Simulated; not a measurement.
# Mg started in the widest void in fluorite CaF2, 97 atoms, charge 0, part 2 of 2

unnamed code, PAW. Earlier steps stand in the parts before.

### Step 3. HSE06 single point

Contents of in.yaml:

```yaml
crystal:
  lattice:
    - [10.842676, 0.000000, 0.000000]
    - [0.000000, 10.842676, 0.000000]
    - [0.000000, 0.000000, 10.842676]
  atoms:
    - { symbol: F, position: [0.373702, 0.126977, 0.121934] }
    - { symbol: F, position: [0.374165, 0.124238, 0.621553] }
    - { symbol: F, position: [0.374485, 0.624754, 0.128831] }
    - { symbol: F, position: [0.379674, 0.628509, 0.641997] }
    - { symbol: F, position: [0.876350, 0.126625, 0.119845] }
    - { symbol: F, position: [0.874883, 0.125182, 0.622799] }
    - { symbol: F, position: [0.876703, 0.623973, 0.121936] }
    - { symbol: F, position: [0.874637, 0.624390, 0.621514] }
    - { symbol: F, position: [0.123472, 0.373772, 0.119865] }
    - { symbol: F, position: [0.124929, 0.375204, 0.622811] }
    - { symbol: F, position: [0.123109, 0.876432, 0.121953] }
    - { symbol: F, position: [0.125211, 0.876008, 0.621525] }
    - { symbol: F, position: [0.626125, 0.373413, 0.121956] }
    - { symbol: F, position: [0.625655, 0.376190, 0.621563] }
    - { symbol: F, position: [0.625334, 0.875644, 0.128765] }
    - { symbol: F, position: [0.620193, 0.871940, 0.641891] }
    - { symbol: F, position: [0.123781, 0.126260, 0.372258] }
    - { symbol: F, position: [0.124596, 0.125439, 0.871598] }
    - { symbol: F, position: [0.119893, 0.624272, 0.370104] }
    - { symbol: F, position: [0.124733, 0.625582, 0.872490] }
    - { symbol: F, position: [0.625896, 0.130185, 0.370078] }
    - { symbol: F, position: [0.624452, 0.125329, 0.872515] }
    - { symbol: F, position: [0.640214, 0.609833, 0.370786] }
    - { symbol: F, position: [0.627901, 0.622097, 0.887776] }
    - { symbol: F, position: [0.123475, 0.126642, 0.119857] }
    - { symbol: F, position: [0.124912, 0.125181, 0.622807] }
    - { symbol: F, position: [0.123109, 0.623975, 0.121954] }
    - { symbol: F, position: [0.125869, 0.624451, 0.621558] }
    - { symbol: F, position: [0.626129, 0.127005, 0.121944] }
    - { symbol: F, position: [0.625704, 0.124957, 0.621521] }
    - { symbol: F, position: [0.625330, 0.624789, 0.128858] }
    - { symbol: F, position: [0.621602, 0.630010, 0.642006] }
    - { symbol: F, position: [0.373932, 0.370202, 0.370078] }
    - { symbol: F, position: [0.375370, 0.375052, 0.872528] }
    - { symbol: F, position: [0.359643, 0.890600, 0.370773] }
    - { symbol: F, position: [0.371897, 0.878276, 0.887772] }
    - { symbol: F, position: [0.876036, 0.374132, 0.372260] }
    - { symbol: F, position: [0.875213, 0.374947, 0.871599] }
    - { symbol: F, position: [0.879926, 0.876127, 0.370103] }
    - { symbol: F, position: [0.875069, 0.874818, 0.872476] }
    - { symbol: F, position: [0.373669, 0.373381, 0.121954] }
    - { symbol: F, position: [0.374100, 0.375469, 0.621521] }
    - { symbol: F, position: [0.374481, 0.875597, 0.128852] }
    - { symbol: F, position: [0.378266, 0.870436, 0.642003] }
    - { symbol: F, position: [0.876341, 0.373752, 0.119858] }
    - { symbol: F, position: [0.874906, 0.375213, 0.622809] }
    - { symbol: F, position: [0.876703, 0.876399, 0.121941] }
    - { symbol: F, position: [0.873978, 0.875928, 0.621556] }
    - { symbol: F, position: [0.373987, 0.130239, 0.370086] }
    - { symbol: F, position: [0.375290, 0.125352, 0.872471] }
    - { symbol: F, position: [0.359525, 0.609907, 0.370713] }
    - { symbol: F, position: [0.371785, 0.622159, 0.887767] }
    - { symbol: F, position: [0.875973, 0.126324, 0.372245] }
    - { symbol: F, position: [0.875144, 0.125497, 0.871582] }
    - { symbol: F, position: [0.879929, 0.624217, 0.370061] }
    - { symbol: F, position: [0.875034, 0.625657, 0.872508] }
    - { symbol: F, position: [0.123838, 0.374061, 0.372250] }
    - { symbol: F, position: [0.124653, 0.374879, 0.871605] }
    - { symbol: F, position: [0.119909, 0.876156, 0.370073] }
    - { symbol: F, position: [0.124771, 0.874724, 0.872522] }
    - { symbol: F, position: [0.625816, 0.370170, 0.370102] }
    - { symbol: F, position: [0.624513, 0.375030, 0.872486] }
    - { symbol: F, position: [0.640230, 0.890413, 0.370652] }
    - { symbol: F, position: [0.627985, 0.878185, 0.887681] }
    - { symbol: Ca, position: [0.999891, 0.000550, 0.995493] }
    - { symbol: Ca, position: [0.999811, 0.001329, 0.497353] }
    - { symbol: Ca, position: [0.999914, 0.499835, 0.995496] }
    - { symbol: Ca, position: [0.000022, 0.499062, 0.497353] }
    - { symbol: Ca, position: [0.499919, 0.002732, 0.006431] }
    - { symbol: Ca, position: [0.500040, 0.010637, 0.489800] }
    - { symbol: Ca, position: [0.499896, 0.497647, 0.006466] }
    - { symbol: Ca, position: [0.499768, 0.489788, 0.489811] }
    - { symbol: Ca, position: [0.249546, 0.250173, 0.995496] }
    - { symbol: Ca, position: [0.248775, 0.250089, 0.497354] }
    - { symbol: Ca, position: [0.247360, 0.750195, 0.006465] }
    - { symbol: Ca, position: [0.239501, 0.750320, 0.489808] }
    - { symbol: Ca, position: [0.750263, 0.250209, 0.995494] }
    - { symbol: Ca, position: [0.751043, 0.250318, 0.497352] }
    - { symbol: Ca, position: [0.752442, 0.750196, 0.006434] }
    - { symbol: Ca, position: [0.760349, 0.750059, 0.489799] }
    - { symbol: Ca, position: [0.246051, 0.004074, 0.244947] }
    - { symbol: Ca, position: [0.249479, 0.000498, 0.749674] }
    - { symbol: Ca, position: [0.246029, 0.496327, 0.244945] }
    - { symbol: Ca, position: [0.249594, 0.499753, 0.749683] }
    - { symbol: Ca, position: [0.753782, 0.004057, 0.244937] }
    - { symbol: Ca, position: [0.750215, 0.000634, 0.749653] }
    - { symbol: Ca, position: [0.753772, 0.496327, 0.244949] }
    - { symbol: Ca, position: [0.750341, 0.499900, 0.749673] }
    - { symbol: Ca, position: [0.999906, 0.250193, 0.246331] }
    - { symbol: Ca, position: [0.999905, 0.250193, 0.746444] }
    - { symbol: Ca, position: [0.999912, 0.750196, 0.246185] }
    - { symbol: Ca, position: [0.999918, 0.750197, 0.747638] }
    - { symbol: Ca, position: [0.499909, 0.250197, 0.246186] }
    - { symbol: Ca, position: [0.499908, 0.250206, 0.747639] }
    - { symbol: Ca, position: [0.499918, 0.750212, 0.263059] }
    - { symbol: Ca, position: [0.499872, 0.750158, 0.794397] }
    - { symbol: Mg, position: [0.499935, 0.750228, 0.548761] }
  symmetry: { detect: false }
kpoints:
  mp_grid: { grid: [1, 1, 1], shift: [0.25, 0.25, 0.25] }
hamiltonian:
  xc: hse06
scf:
  occupations: { method: fermi_dirac, width: 0.01 }
output:
  forces: true
  eigenvalues: true
  populations: true
  eigenstates: { kpoints: [[0.25, 0.25, 0.25]], e_range: [-6.0, 6.0], localisation: true }
```

Command:

```console
dft run in.yaml --threads 8 --pin off --max-ram 118750MiB --runs-dir r --events-out ev --progress --plain --backend cuda --devices 0, --max-vram 170GiB
```

What it wrote:

```text
Pseudopotentials: kind: paw
Functional definition: HSE06
  parameter a = 0.25
  parameter omega = 0.11/bohr
  exchange = pbe_x - a*pbe_x_sr(omega) + a*exact_x_sr(omega)
  correlation = pbe_c
Crystal: 97 atoms, lattice volume = 1274.704 Å³
Basis set: ecut = 420 eV, 24885 PW (Γ), exchange–correlation on 150×150×150 points (8 copies of the dense FFT grid, shifted against one another)
Bands: 486, of which v1, the nominal top of the filled ones, is band 389 counted from 1 (388 counted from 0)
Symmetry: 1 space group operations
k-points: 1
Non-local potential: F, projectors of the file, l = 0: 2, l = 1: 2, l = 2: 1
Non-local potential: Ca, projectors of the file, l = 0: 3, l = 1: 2, l = 2: 2
Non-local potential: Mg, projectors of the file, l = 0: 3, l = 1: 2, l = 2: 1
PAW form: soft (Blöchl's): semilocal exchange-correlation on the pseudo side does not see the compensation charge
PAW frozen core: F, regenerated for the run's functional, and the local potential with it (the file was generated under x = pbe(κ = 0.804, μ = 0.2195149727645171), c = pbe(β = 0.06672455060314922))
PAW frozen core: Ca, regenerated for the run's functional, and the local potential with it (the file was generated under x = pbe(κ = 0.804, μ = 0.2195149727645171), c = pbe(β = 0.06672455060314922))
PAW frozen core: Mg, regenerated for the run's functional, and the local potential with it (the file was generated under x = pbe(κ = 0.804, μ = 0.2195149727645171), c = pbe(β = 0.06672455060314922))
PAW one-centre angular grid: F, 110 points (default); XC on 64 Gauss nodes
PAW one-centre angular grid: Ca, 110 points (default); XC on 64 Gauss nodes
PAW one-centre angular grid: Mg, 110 points (default); XC on 96 Gauss nodes
Initial density: superposition of atomic densities (neutral atoms: chi_scale 0, normalization atom), corrected by the library's trained network
Initial wavefunctions: pseudopotential atomic-orbital guess
Functional: x = pbe(κ = 0.804, μ = 0.2195149727645171), c = pbe(β = 0.06672455060314922), warm-up for x = pbe(κ = 0.804, μ = 0.2195149727645171) + 0.25 (exact − pbe) at short range (hse, ω = 0.20786987370883472 Å⁻¹), c = pbe(β = 0.06672455060314922); HSE06 as pw.x's `hse` composes it (authors' and Libxc's form: `xc: wpbeh`)
SCF iter   1: F=—  HF=-111991.947500 eV  |F-HF|=—  |Δ(HF+E_count)|=         —  Δρ=5.96e-3  dr2=2.57e0  ethr=1.77e-3  ⟨swp⟩=15.0  Hψ=2854  notcnv=0
preconditioner: auto → none  [insulator: Δε(μ)=2.925 eV  Ē_g=18.156 eV  σ=0.010 eV  W_gap=1.00  n_scr=340 (ndim 8)  ℏωp=27.6 eV  f_vac=0.107  D(μ)=0.00/eV (n_scr^D=0)]
SCF iter   2: F=—  HF=-111991.071021 eV  |F-HF|=—  |Δ(HF+E_count)|=   8.76e-1  Δρ=5.12e-3  dr2=3.00e-1  ethr=3.30e-4  ⟨swp⟩=11.0  Hψ=1670  notcnv=0  defer=26
SCF iter   3: F=—  HF=-111990.999026 eV  |F-HF|=—  |Δ(HF+E_count)|=   7.20e-2  Δρ=1.84e-3  dr2=3.09e-2  ethr=3.86e-5  ⟨swp⟩=8.0  Hψ=1499  notcnv=0  defer=23
[... 4 lines left out ...]
SCF 1 stopped early in 6 iterations: F = -111990.995254 eV  dr2 = 6.92e-5
Initial density: handed on by an earlier stage of this run
Initial wavefunctions: those handed on with the density
Functional: x = pbe(κ = 0.804, μ = 0.2195149727645171) + 0.25 (exact − pbe) at short range (hse, ω = 0.20786987370883472 Å⁻¹), c = pbe(β = 0.06672455060314922); HSE06 as pw.x's `hse` composes it (authors' and Libxc's form: `xc: wpbeh`)
[... 1 line left out ...]
Frozen-core exchange: fock
[... 8 lines left out ...]
SCF 2 stopped early in 7 iterations: F = -112009.472378 eV  dr2 = 2.75e-5
  Residual-converged pass: ⟨swp⟩=3.0  Hψ=1210  notcnv=0  max |occ|·‖R‖ = 4.6e-6 eV (tolerance 6.7e-6 eV)  dr2=2.75e-5  dr2_onsite=1.43e-6  max |Δocc| = 0.0e0
[... from here the SCF cycle lines were not kept, up to the last twenty ...]
hybrid outer 1: dexx = +3.591e-1 eV, tail = 4.69e-4 eV
[... 3 lines left out ...]
SCF iter   3: F=—  HF=-112009.472686 eV  |F-HF|=—  |Δ(HF+E_count)|=   8.29e-6  Δρ=1.15e-5  dr2=1.01e-6  ethr=1.37e-10  ⟨swp⟩=7.0  Hψ=1940  notcnv=0  defer=21
[... 58 lines left out ...]
  atom  28  F     -0.00552354     0.00454084     0.00117535
  atom  29  F      0.00198096     0.00456236    -0.00316601
  atom  30  F     -0.00413952     0.00524829     0.00076622
  atom  31  F     -0.00114093     0.00135425    -0.02124097
  atom  32  F     -0.02295794     0.02116868     0.03285713
  atom  33  F     -0.00021898    -0.02021727     0.00401180
  atom  34  F      0.00354932     0.00049490    -0.00079176
  atom  35  F     -0.09615456     0.09571328    -0.05817416
  atom  36  F     -0.00458775     0.00416017     0.00144223
  atom  37  F      0.00239987    -0.00264319     0.00117557
  atom  38  F     -0.00069696     0.00037022    -0.00375368
  atom  39  F      0.01926321    -0.00003556     0.00375154
  atom  40  F     -0.00085909    -0.00401903    -0.00054163
  atom  41  F     -0.00123150    -0.00465872    -0.00341160
  atom  42  F      0.00439925    -0.00524573     0.00115983
  atom  43  F      0.00134888    -0.00094043    -0.02125385
  atom  44  F      0.02275945    -0.02106530     0.03291096
  atom  45  F     -0.00245533     0.00241661     0.00025698
  atom  46  F      0.00014559    -0.00005186     0.00115567
  atom  47  F      0.00453978     0.00202295    -0.00304658
  atom  48  F      0.00551576    -0.00420364     0.00090487
  atom  49  F      0.00010467     0.01943694     0.00420708
  atom  50  F      0.00394580    -0.00074820    -0.00056132
  atom  51  F     -0.09497289    -0.09495024    -0.05731544
  atom  52  F     -0.00377929    -0.00380615     0.00145950
  atom  53  F      0.00264964     0.00256250     0.00146795
  atom  54  F      0.00000234    -0.00022971    -0.00329950
  atom  55  F      0.01977027    -0.00005996     0.00404006
  atom  56  F     -0.00052552     0.00389365    -0.00054006
  atom  57  F     -0.00267649    -0.00262147     0.00166296
  atom  58  F      0.00047772     0.00062209    -0.00374232
  atom  59  F     -0.01980969     0.00071708     0.00402668
  atom  60  F      0.00072878    -0.00343119    -0.00059289
  atom  61  F      0.00031342    -0.01946172     0.00395556
  atom  62  F     -0.00344129     0.00093513    -0.00059342
  atom  63  F      0.09653552     0.09670626    -0.05741392
  atom  64  F      0.00452198     0.00465382     0.00220518
  atom  65  Ca     0.00001266    -0.00067838     0.00781794
  atom  66  Ca    -0.00008477     0.00725466    -0.00896738
  atom  67  Ca     0.00019454     0.00096444     0.00823586
  atom  68  Ca     0.00022424    -0.00732066    -0.00896702
  atom  69  Ca     0.00000580     0.00395463     0.00152529
  atom  70  Ca    -0.00035187    -0.13119661    -0.01571911
  atom  71  Ca    -0.00020905    -0.00374655     0.00148064
  atom  72  Ca     0.00003268     0.13155047    -0.01611493
  atom  73  Ca     0.00094743     0.00022609     0.00817801
  atom  74  Ca    -0.00731218     0.00033570    -0.00904074
  atom  75  Ca    -0.00380800    -0.00004260     0.00142082
  atom  76  Ca     0.13149226    -0.00063455    -0.01598820
  atom  77  Ca    -0.00074796     0.00006301     0.00787162
  atom  78  Ca     0.00723275    -0.00018463    -0.00875788
  atom  79  Ca     0.00401177    -0.00011883     0.00146476
  atom  80  Ca    -0.13118574     0.00062772    -0.01569572
  atom  81  Ca     0.01384815    -0.01415647     0.02080704
  atom  82  Ca     0.01213585    -0.01251789    -0.00638258
  atom  83  Ca     0.01393802     0.01389904     0.02089531
  atom  84  Ca     0.01271875     0.01221811    -0.00661860
  atom  85  Ca    -0.01398676    -0.01405604     0.02064607
  atom  86  Ca    -0.01268962    -0.01228560    -0.00626496
  atom  87  Ca    -0.01407164     0.01405120     0.02101399
  atom  88  Ca    -0.01210277     0.01239763    -0.00624177
  atom  89  Ca     0.00016051     0.00022980     0.00378736
  atom  90  Ca    -0.00008094    -0.00005700     0.00255803
  atom  91  Ca     0.00001283    -0.00024649    -0.01190918
  atom  92  Ca    -0.00019678    -0.00011834     0.00295567
  atom  93  Ca    -0.00024110     0.00017176    -0.01194438
  atom  94  Ca    -0.00007557    -0.00008707     0.00296160
  atom  95  Ca    -0.00063022    -0.00091381     0.13194730
  atom  96  Ca     0.00024386     0.00028701    -0.10966633
  atom  97  Mg     0.00001917    -0.00021635     0.16672772
  max |Σ_I F_I| component: 5.51e-4 eV/Å
--- Band table (eV) ---
[... 1 line left out ...]
--- Löwdin populations: 97 sites ---
  site symbol       q [e]
     0      F      7.7917
     1      F      7.7928
[... 1 atom left out ...]
     3      F      7.8046
[... 11 atoms left out ...]
    15      F      7.8046
[... 6 atoms left out ...]
    22      F      7.7935
[... 8 atoms left out ...]
    31      F      7.8046
[... 2 atoms left out ...]
    34      F      7.7935
[... 8 atoms left out ...]
    43      F      7.8046
[... 6 atoms left out ...]
    50      F      7.7935
[... 11 atoms left out ...]
    62      F      7.7935
[... 33 atoms left out ...]
    96     Mg      9.3181
  spilling = 0.007627 (of n_electrons = 778.000000)
```

Wall time 31 s (1 × NVIDIA GB200 with 8 threads of Arm Neoverse-V2, shared host); peak host memory 4.4 GiB.

Spacing of the frontier levels at the single k point (¼, ¼, ¼): 2.30 eV (9.737 to 12.034 eV).

Frontier states and how far they spread:

```csv
level (eV),spin,filling,atoms sharing it,main element,its share,largest atom
0.00,both,2.00,5.5,Mg,0.39,Mg97 (0.39)
2.30,both,0.00,91.2,F,0.74,–
2.73,both,0.00,9.0,Ca,0.50,Ca96 (0.31)
```

The largest force by HSE06 is 0.17 eV/Å, on Mg97: the geometry is not this level's minimum.

### Step 4. Elastic band between the two sites

Contents of in.yaml:

```yaml
crystal:
  lattice:
    - [10.842676, 0.000000, 0.000000]
    - [0.000000, 10.842676, 0.000000]
    - [0.000000, 0.000000, 10.842676]
  atoms:
    - { symbol: F, position: [0.373702, 0.126977, 0.121934] }
    - { symbol: F, position: [0.374165, 0.124238, 0.621553] }
    - { symbol: F, position: [0.374485, 0.624754, 0.128831] }
    - { symbol: F, position: [0.379674, 0.628509, 0.641997] }
    # ... 11 atom lines left out here ...
    - { symbol: F, position: [0.620193, 0.871940, 0.641891] }
    # ... 6 atom lines left out here ...
    - { symbol: F, position: [0.640214, 0.609833, 0.370786] }
    # ... 8 atom lines left out here ...
    - { symbol: F, position: [0.621602, 0.630010, 0.642006] }
    # ... 2 atom lines left out here ...
    - { symbol: F, position: [0.359643, 0.890600, 0.370773] }
    # ... 8 atom lines left out here ...
    - { symbol: F, position: [0.378266, 0.870436, 0.642003] }
    # ... 6 atom lines left out here ...
    - { symbol: F, position: [0.359525, 0.609907, 0.370713] }
    # ... 11 atom lines left out here ...
    - { symbol: F, position: [0.640230, 0.890413, 0.370652] }
    # ... 33 atom lines left out here ...
    - { symbol: Mg, position: [0.499935, 0.750228, 0.548761] }
  symmetry: { detect: false }
kpoints:
  mp_grid: { grid: [1, 1, 1], shift: [0.25, 0.25, 0.25] }
hamiltonian:
  xc: pbesol
scf:
  occupations: { method: fermi_dirac, width: 0.01 }
neb:
  images: 5
  f_tol: 0.06
  max_iterations: 90
  relax_end_points: true
  final_atoms:
    - { symbol: F, position: [0.373702, 0.126977, 0.121934] }
    - { symbol: F, position: [0.374165, 0.124238, 0.621553] }
    - { symbol: F, position: [0.374485, 0.624754, 0.128831] }
    - { symbol: F, position: [0.379674, 0.628509, 0.641997] }
    # ... 11 atom lines left out here ...
    - { symbol: F, position: [0.620193, 0.871940, 0.641891] }
    # ... 6 atom lines left out here ...
    - { symbol: F, position: [0.640214, 0.609833, 0.370786] }
    # ... 8 atom lines left out here ...
    - { symbol: F, position: [0.621602, 0.630010, 0.642006] }
    # ... 2 atom lines left out here ...
    - { symbol: F, position: [0.359643, 0.890600, 0.370773] }
    # ... 8 atom lines left out here ...
    - { symbol: F, position: [0.378266, 0.870436, 0.642003] }
    # ... 6 atom lines left out here ...
    - { symbol: F, position: [0.359525, 0.609907, 0.370713] }
    # ... 11 atom lines left out here ...
    - { symbol: F, position: [0.640230, 0.890413, 0.370652] }
    # ... 33 atom lines left out here ...
    - { symbol: Mg, position: [0.499935, 0.500228, 0.798761] }
```

Command:

```console
dft run in.yaml --threads 8 --pin off --max-ram 118750MiB --runs-dir r --events-out ev --progress --plain --backend cuda --devices 0, --max-vram 170GiB
```

What it wrote:

```text
45", "2.8047", "2.8094", "2.8185", "2.8298", "2.8464", "2.8665", "2.8781", "2.9081", "2.9134", "2.9591", "3.0084", "3.0526", "3.0604", "3.0695", "3.0815", "3.0881", "3.0932", "3.1107", "3.1161", "3.1197", "3.1272", "3.1325", "3.1369", "3.1473", "3.1512", "3.1534", "3.1606", "3.1684", "3.1756", "3.1799", "3.1841", "3.1897", "3.1941", "3.2000", "3.2024", "3.2088", "3.2127", "3.2190", "3.2257", "3.2320", "3.2484", "3.2647", "3.2693", "3.2829", "3.2904", "3.3006", "3.3105", "3.3272", "3.3401", "3.3456", "3.3570", "3.3710", "3.3818", "3.3962", "3.4156", "3.4286", "3.4561", "3.4737", "3.5373", "9.5169", "11.2533", "11.6078", "11.6504", "11.7080", "11.8057", "11.8269", "11.9085", "11.9342", "11.9671", "11.9898", "12.0224", "12.0357", "12.0716", "12.0822", "12.1009", "12.1205", "12.1437", "12.1684", "12.2013", "12.2174", "12.2453", "12.2827", "12.2851", "12.3410", "12.3690", "12.3863", "12.4299", "12.4651", "12.5320", "12.5661", "12.6387", "12.6704", "12.7478", "12.7729", "12.7939", "12.8196", "12.8283", "12.8644", "12.8742", "12.9041", "12.9236", "12.9635", "12.9781", "13.0088", "13.0161", "13.0437", "13.0620", "13.0776", "13.0981", "13.1182", "13.1389", "13.1466", "13.1592", "13.1733", "13.1850", "13.1945", "13.2161", "13.2353", "13.2488", "13.2762", "13.2976", "13.3114", "13.3189", "13.3297", "13.3560", "13.3673", "13.3747", "13.3857", "13.4012", "13.4056", "13.4225", "13.4272", "13.4412", "13.4507", "13.4594", "13.4752", "13.4784", "13.4934", "13.5113", "13.5167", "13.5289", "13.5338", "13.5506", "13.5759", "13.5777", "13.5923", "13.6189", "13.6378", "13.6473", "13.6699", "13.6794", "13.6986", "13.7216", "13.7306", "13.7511", "13.7616", "13.8056"]
End of that report.
Error: NEB band did not converge after 90 iterations, 2 of which met `neb.f_tol` and sent the band, or an image, back on the path (`neb.climbing`): max|band force component| = 1.83e-1 eV/Å (threshold 6.0e-2), which iteration 26 met ahead of a move of the climbing image (`neb.f_tol`); raise `neb.max_iterations` in a new run, which can start from the last band evaluated (`neb.initial_path`, with `cr [...]
a run's events are kept only if it was started with --events-out <file>, and are in that file
```

Wall time 3.2 min (1 × NVIDIA GB200 with 8 threads of Arm Neoverse-V2, shared host).

The band did not converge, so it gives no barrier.

### Step 5. Outcome

The summary covers parts 1 to 2.

```
             level         time  top filled to lowest empty (eV)
PBEsol, relaxation  8.3 s (GPU)                             1.50
             HSE06   31 s (GPU)                             2.30
```

```
     quantity                             value
   relaxation  9 recorded steps, 1.62 eV gained
largest shift                     0.56 Å (Mg97)
```

**Reading.** Relaxation gains 1.62 eV, with shifts up to 0.56 Å (Mg97). At the same k points, PBEsol gives a spacing 0.79 eV smaller than the 2.30 eV of HSE06. In a defect cell this spacing can involve defect levels, so it need not be the gap.
